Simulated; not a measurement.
# SrNiO2: a trial structure relaxed, part 3 of 3

Aim: relax SrNiO2 from this start, layered alpha-NaFeO2 type (R-3m, No. 166), and see where it ends.

DFT PBE, scalar-relativistic, plane waves, PAW.

### Step 5. Changed: occupations.method cold, occupations.width 0.01


File input.yaml:

```yaml
crystal:
  lattice:
    - [1.6879050886, 0.9745124573, 5.1408476348]
    - [-1.6879050886, 0.9745124573, 5.1408476348]
    - [0.0, -1.9490249146, 5.1408476348]
  atoms:
    - { symbol: Sr, position: [0.0, 0.0, 0.0] }
    - { symbol: Ni, position: [0.5, 0.5, 0.5], spin: 1.67 }
    - { symbol: O, position: [0.2343648043, 0.2343648043, 0.2343648043], spin: 0.25 }
    - { symbol: O, position: [0.7656351957, 0.7656351957, 0.7656351957], spin: 0.25 }
basis:
  ecutwfc: 420
kpoints:
  mp_grid: { grid: [12, 12, 12] }
hamiltonian:
  xc: pbe
scf:
  occupations: { method: cold, width: 0.01 }
output:
  forces: true
  eigenvalues: true
  stress: true
magnetization:
  spin_polarized: true
```

Started as:

```
dft run input.yaml --threads 1 --pin off --max-ram 2560MiB --backend cpu --events-out ev --progress --plain --runs-dir out
```

The log of the run:

```text
Warning: RAYON_NUM_THREADS=1 ignored (pool sized by the plan → 1); use --threads N
basis.fft_grid_basis auto: the FFT boxes are laid along the combinations [[1, 0, -1], [0, 1, -1], [0, 0, 1]] of the cell's own vectors, 3.376, 3.376 and 5.498 Å long. The dense box has 24×24×40 points. Along the cell's own vectors, as sized, it would have 40×40×40, 2.78 times as many. Of the 12 symmetry operations that the crystal satisfies within crystal.symmetry.tolerance (time reversal apart; of a slab, those that keep its plane) the dense box along the cell's own vectors carries 12, and the one as laid loses 8 of those. basis.fft_grid_basis: typed keeps the cell's own vectors: state it where this run's energies or levels are differenced outside the engine with another run's, or held beside a run that keeps those vectors.
Engine: dft, aarch64-unknown-linux-gnu
Pseudopotentials: kind: paw
Pseudopotential: Sr, paw, valence charge 10, recommended cutoff 420 eV (normal), Sr.paw
Pseudopotential: Ni, paw, valence charge 18, recommended cutoff 420 eV (normal), Ni.paw
Pseudopotential: O, paw, valence charge 6, recommended cutoff 420 eV (normal), O.paw
Functional definition: PBE
  parameter kappa = 0.804
  parameter beta = 0.06672455060314922
  exchange = pbe_x(kappa = kappa, mu = beta*pi^2/3)
  correlation = pbe_c(beta = beta)
Crystal: 4 atoms, lattice volume = 50.737 Å³
Basis set: ecut = 420 eV, 1001 PW (Γ), FFT grids on a1−a3, a2−a3, a3, exchange–correlation on 48×48×80 points (8 copies of the dense FFT grid, shifted against one another)
Bands: 26, of which v1, the nominal top of the filled ones, is band 20 counted from 1 (19 counted from 0)
Symmetry: 12 space group operations
Space group: R-3m (ITA 166), of the structure as read, at distance tolerance 3.7e-5 Å
Magnetic group: BNS 166.97 (UNI 1327), of the structure as read, at distance tolerance 3.7e-5 Å
k-points: 189 of 1728
Non-local potential: Sr, projectors of the file, l = 0: 3, l = 1: 2, l = 2: 2
Non-local potential: Ni, projectors of the file, l = 0: 3, l = 1: 2, l = 2: 3, l = 3: 1
Non-local potential: O, projectors of the file, l = 0: 2, l = 1: 2, l = 2: 1
PAW form: soft (Blöchl's): semilocal exchange-correlation on the pseudo side does not see the compensation charge
PAW one-centre angular grid: Sr, 110 points (default); XC on 64 Gauss nodes
PAW one-centre angular grid: Ni, 590 points (default); XC on 64 Gauss nodes
PAW one-centre angular grid: O, 110 points (default); XC on 64 Gauss nodes
Initial density: superposition of atomic densities (chi_scale 0.1, normalization cell, long waves kept (reshape's long-wave potential 0.05 eV rms))
Starting moments: Σ|m| = 2.17 μB on 3 of 4 sites
Initial wavefunctions: pseudopotential atomic-orbital guess
Functional: x = pbe(κ = 0.804, μ = 0.2195149727645171), c = pbe(β = 0.06672455060314922)
SCF iter   1: F=—  HF=-10520.806420 eV  |F-HF|=—  |Δ(HF+E_count)|=         —  Δρ=9.03e-2 (↑6.81e-2 ↓9.03e-2)  dr2=1.25e1  dr2_m=2.50e-1  M=1.999 μB ∫|m|=2.020 μB  β_m=0.30  ethr=3.10e-3  ⟨swp⟩=7.8  Hψ=54056  notcnv=0
Mixer restart at iter 1: flushing history
preconditioner: auto → none  [insulator: Δε(μ)=0.014 eV  Ē_g=11.703 eV  σ=0.010 eV  W_gap=0.64  n_scr=16 (ndim 8)  ℏωp=28.6 eV  f_vac=0.000  D(μ)=0.14/eV (n_scr^D=0)  ε∞_Penn≈7.0]
SCF iter   2: F=—  HF=-10516.518719 eV  |F-HF|=—  |Δ(HF+E_count)|=    4.29e0  Δρ=3.63e-2 (↑1.51e-2 ↓3.63e-2)  dr2=4.57e-1  dr2_m=1.62e-1  M=2.000 μB ∫|m|=2.035 μB  β_m=0.31  ethr=3.10e-3  ⟨swp⟩=3.1  Hψ=23556  notcnv=0  defer=567
SCF iter   3: F=—  HF=-10517.938356 eV  |F-HF|=—  |Δ(HF+E_count)|=    1.42e0  Δρ=2.57e-2 (↑1.44e-2 ↓2.57e-2)  dr2=2.88e-1  dr2_m=7.80e-2  M=2.000 μB ∫|m|=2.042 μB  β_m=0.45  ethr=1.14e-3  ⟨swp⟩=2.7  Hψ=18240  notcnv=0  defer=570
SCF iter   4: F=—  HF=-10519.268649 eV  |F-HF|=—  |Δ(HF+E_count)|=         —  Δρ=2.73e-2 (↑6.56e-3 ↓2.73e-2)  dr2=3.04e-1  dr2_m=7.52e-2  M=2.000 μB ∫|m|=2.056 μB  β_m=1.00  ethr=7.19e-4  ⟨swp⟩=2.3  Hψ=15522  notcnv=0  defer=570
Mixer restart at iter 4: flushing history
SCF iter   5: F=—  HF=-10520.689923 eV  |F-HF|=—  |Δ(HF+E_count)|=    1.42e0  Δρ=6.94e-2 (↑3.52e-2 ↓6.94e-2)  dr2=4.11e0  dr2_m=1.57e-1  M=2.000 μB ∫|m|=2.057 μB  β_m=0.45  ethr=1.25e-4  ⟨swp⟩=4.1  Hψ=28722  notcnv=0  defer=578
SCF iter   6: F=—  HF=-10521.173246 eV  |F-HF|=—  |Δ(HF+E_count)|=   4.83e-1  Δρ=7.80e-2 (↑4.99e-2 ↓7.80e-2)  dr2=6.10e0  dr2_m=1.12e-1  M=2.000 μB ∫|m|=2.096 μB  β_m=0.27  ethr=1.25e-4  ⟨swp⟩=4.6  Hψ=31498  notcnv=0  defer=595
SCF iter   7: F=—  HF=-10520.007095 eV  |F-HF|=—  |Δ(HF+E_count)|=    1.17e0  Δρ=1.50e-2 (↑5.85e-3 ↓1.50e-2)  dr2=1.63e-1  dr2_m=1.06e-2  M=2.000 μB ∫|m|=2.073 μB  β_m=0.28  ethr=1.25e-4  ⟨swp⟩=3.9  Hψ=26321  notcnv=0  defer=585
SCF iter   8: F=—  HF=-10519.983161 eV  |F-HF|=—  |Δ(HF+E_count)|=   2.39e-2  Δρ=2.26e-3 (↑1.89e-3 ↓2.26e-3)  dr2=2.61e-3  dr2_m=1.26e-3  M=2.000 μB ∫|m|=2.070 μB  β_m=0.64  ethr=1.25e-4  ⟨swp⟩=2.7  Hψ=22137  notcnv=0  defer=585
SCF iter   9: F=—  HF=-10519.986376 eV  |F-HF|=—  |Δ(HF+E_count)|=   3.22e-3  Δρ=9.69e-4 (↑9.69e-4 ↓9.37e-4)  dr2=1.66e-3  dr2_m=9.81e-5  M=2.000 μB ∫|m|=2.072 μB  β_m=0.56  ethr=6.52e-6  ⟨swp⟩=2.8  Hψ=16467  notcnv=0  defer=585
SCF iter  10: F=—  HF=-10519.986691 eV  |F-HF|=—  |Δ(HF+E_count)|=   3.15e-4  Δρ=3.53e-4 (↑3.53e-4 ↓2.94e-4)  dr2=5.82e-5  dr2_m=3.06e-5  M=2.000 μB ∫|m|=2.073 μB  β_m=0.60  ethr=4.16e-6  ⟨swp⟩=2.0  Hψ=15335  notcnv=0  defer=585
SCF iter  11: F=—  HF=-10519.986692 eV  |F-HF|=—  |Δ(HF+E_count)|=   5.73e-7  Δρ=1.77e-4 (↑1.77e-4 ↓1.31e-4)  dr2=9.23e-6  dr2_m=7.31e-6  M=2.000 μB ∫|m|=2.073 μB  β_m=0.76  ethr=1.46e-7  ⟨swp⟩=2.3  Hψ=13555  notcnv=0  defer=585
SCF iter  12: F=—  HF=-10519.986691 eV  |F-HF|=—  |Δ(HF+E_count)|=         —  Δρ=1.74e-4 (↑8.86e-5 ↓1.74e-4)  dr2=7.48e-6  dr2_m=6.67e-6  M=2.000 μB ∫|m|=2.073 μB  β_m=0.76  ethr=2.31e-8  ⟨swp⟩=2.2  Hψ=12962  notcnv=0  defer=585
Mixer restart at iter 12: flushing history
iteration 12: the input's own smearing fills from here on; a Gaussian of 0.01 eV has filled iterations ahead of it
SCF iter  13: F=—  HF=-10519.986700 eV  |F-HF|=—  |Δ(HF+E_count)|=   8.83e-6  S|Δr|=    0.00e0  Δρ=2.16e-4 (↑1.47e-4 ↓2.16e-4)  dr2=5.51e-5  dr2_m=8.05e-7  M=2.000 μB ∫|m|=2.073 μB  β_m=0.55  ethr=1.87e-8  ⟨swp⟩=2.4  Hψ=17822  notcnv=0  defer=585  recentre
SCF iter  14: F=—  HF=-10519.986694 eV  |F-HF|=—  |Δ(HF+E_count)|=   5.65e-6  S|Δr|=    0.00e0  Δρ=2.15e-4 (↑2.20e-5 ↓2.15e-4)  dr2=2.35e-5  dr2_m=4.45e-6  M=2.000 μB ∫|m|=2.073 μB  β_m=0.43  ethr=1.87e-8  ⟨swp⟩=2.0  Hψ=17180  notcnv=0  defer=585
SCF iter  15: F=—  HF=-10519.986692 eV  |F-HF|=—  |Δ(HF+E_count)|=   2.82e-6  S|Δr|=    0.00e0  Δρ=3.22e-5 (↑3.22e-5 ↓2.29e-5)  dr2=9.38e-7  dr2_m=1.02e-7  M=2.000 μB ∫|m|=2.073 μB  β_m=0.38  ethr=1.87e-8  ⟨swp⟩=2.1  Hψ=13163  notcnv=0  defer=585
SCF iter  16: F=-10519.986691 eV  HF=-10519.986691 eV  |F-HF|=7.31e-9  |Δ(HF+E_count)|=   1.66e-7  S|Δr|=    0.00e0  Δρ=9.81e-6 (↑3.46e-6 ↓9.81e-6)  dr2=1.62e-8  dr2_m=1.53e-8  M=2.000 μB ∫|m|=2.073 μB  ethr=2.50e-10  ⟨swp⟩=10.5  Hψ=51008  notcnv=0
SCF 1 converged in 16 iterations: F = -10519.986691 eV  dr2 = 1.62e-8
this state was not tested for a lower state beside it, because cold or Methfessel-Paxton smearing, or corrected tetrahedra, fill the levels in a way that the test cannot read (fill_not_monotonic; see scf.lower_state_search)
SCF converged after 16 iterations
Magnetization: 2.0000 μB (21.0000 up, 19.0000 down)
Absolute magnetization: 2.0719 μB (∫|ρ↑−ρ↓|, with the PAW one-centre terms)
Spin contamination: 0.0046 ħ² per cell (⟨S²⟩ above its minimum at these occupations)
Per-site moments (μB) at R_I (Å): [(0.009831509378751739, 1.0211713403227773), (1.517136075533318, 0.9120631341583123), (0.22631423114029253, 0.9120631341583123), (0.2263142311402925, 0.9120631341583123)]
Free energy (F): -10519.986691 eV
Harris-Foulkes:  -10519.986691 eV  (|F-HF|=7.31e-9)
Internal energy: -10519.986691 eV  (E = F + TS)
E sigma→0 (E₀):  -10519.986691 eV
Fermi energy:    11.475098 eV
Step filling:    the computed levels leave a gap of 1.1763 eV = 117.6 smearing widths at the electron count; against every level under it full and every level over it empty, smearing changes F+E_penalty+E_count by +0.00e0 meV and its σ→0 estimate by +0.00e0 meV
--- Per-component energies (eV) ---
  E_band       = -420.677629
  E_kinetic    = 873.873776
  E_local      = -5732.779394  (includes V_loc(G=0)·N_el)
  E_nonlocal   = 940.813216
  E_hartree    = 2298.989159
  E_xc         = -405.097096
  E_vxc        = -458.885217  (∫ρ·V_xc dr)
  E_paw        = -4643.276108  (= ΣΔE_a)
  E_vpaw       = -641.691787  (= ΣTr[D̂ρ^β])
  E_aug_tail   = 0.005219  (compensation charges beyond the density's cutoff)
  E_ewald      = -3852.515465
  E_smearing   = -0.000000  (= −TS)
  E_closure    = 0.000000  (closes the sum)
  Σ components = -10519.986691   (vs F -10519.986691, Δ=0.00e0)
--- Forces (eV/Å), atoms counted from 1 ---
  atom   1  Sr    -0.00000000     0.00000000    -0.00000000
  atom   2  Ni     0.00000000     0.00000000     0.00000000
  atom   3  O     -0.00000000    -0.00000000     0.00058656
  atom   4  O     -0.00000000     0.00000000    -0.00058656
  max |Σ_I F_I| component: 2.31e-18 eV/Å
--- Stress (GPa, compression-positive) ---
       -0.005681       0.000000       0.000000
        0.000000      -0.005681       0.000000
        0.000000       0.000000       0.005686
  P = ⅓ Tr σ = -0.0019 GPa (-0.019 kbar)
--- Band table (eV; the first three rows and the last of 378) ---
  k-point 0 ↑: bands = ["-92.9927", "-53.4316", "-53.4316", "-53.2268", "-22.4676", "-6.9947", "-6.7125", "-3.9720", "-3.9720", "-3.1202", "6.1599", "6.5903", "6.5903", "9.1250", "9.1250", "9.1269", "9.1269", "9.6233", "9.6654", "10.4781", "10.4781", "13.2954", "16.1755", "17.2038", "17.3252", "17.3252"]
  k-point 1 ↑: bands = ["-92.9927", "-53.4318", "-53.4316", "-53.2268", "-22.4539", "-6.9687", "-6.7181", "-4.0099", "-3.9958", "-3.1852", "6.2640", "6.6220", "6.6612", "8.5730", "8.8053", "9.2276", "9.4030", "9.5096", "9.7413", "10.4843", "10.5636", "13.6486", "16.2457", "16.4715", "17.4710", "18.0537"]
  k-point 2 ↑: bands = ["-92.9926", "-53.4325", "-53.4318", "-53.2267", "-22.4160", "-6.8917", "-6.7478", "-4.1012", "-4.0598", "-3.3513", "6.4680", "6.7112", "6.8300", "7.9017", "8.4866", "9.0781", "9.3688", "9.5747", "9.8431", "10.5046", "10.5234", "14.4623", "15.7006", "16.6172", "17.9141", "18.6915"]
  k-point 188 ↓: bands = ["-91.0485", "-51.4911", "-51.4564", "-51.4564", "-22.4543", "-7.3427", "-5.5420", "-3.9645", "-3.9645", "-3.1946", "7.2092", "7.9188", "7.9188", "8.5934", "8.9294", "8.9294", "10.1957", "10.1957", "10.4258", "12.7623", "12.7623", "15.3214", "15.9046", "15.9169", "17.3431", "17.3431"]
```

Wall time 53 s (1 thread of Arm Neoverse V2, shared host); peak memory 0.6 GiB.

| run | ending | energy change | pressure (GPa) | gap (eV) | abs. moment (μB) | force (eV/Å) | cycles | time |
| --- | --- | --- | --- | --- | --- | --- | --- | --- |
| step 4 | converged | 0 | 0.0 | 1.18 | 2.07 | 0.00 | - | 2.4 min |
| variant | converged | 0.0 meV/atom (σ→0) | 0.0 | 1.18 | 2.07 | 0.00 | 16 | 53 s |

The changed input (smearing) leaves the energy the same to the digits printed.

### Step 6. Results

What follows sums up all 3 parts. Changes of volume or cell count from the first structure of part 1.

Formation energies count from the elements, computed with the same settings in runs not shown here.

| quantity | value |
| --- | --- |
| cell (conventional) | a = 3.376 Å, b = 3.376 Å, c = 15.423 Å, α = 90.00°, β = 90.00°, γ = 120.00° |
| space group | R-3m (No. 166) |
| volume | 12.68 Å³/atom |
| gap on the mesh | 1.18 eV |
| formation energy from the elements | -1.527 eV/atom |
| largest moment | 1.52 μB |

**Reading.** The space group stayed R-3m, and from the first guess the volume went from 14.21 to 12.68 Å³/atom. With -1.53 eV/atom it lies under the elements, which doesn't yet make it stable against other compounds of them.

These are semilocal Kohn-Sham gaps, which aren't the measured quantity. Such gaps usually fall short of the measured ones.
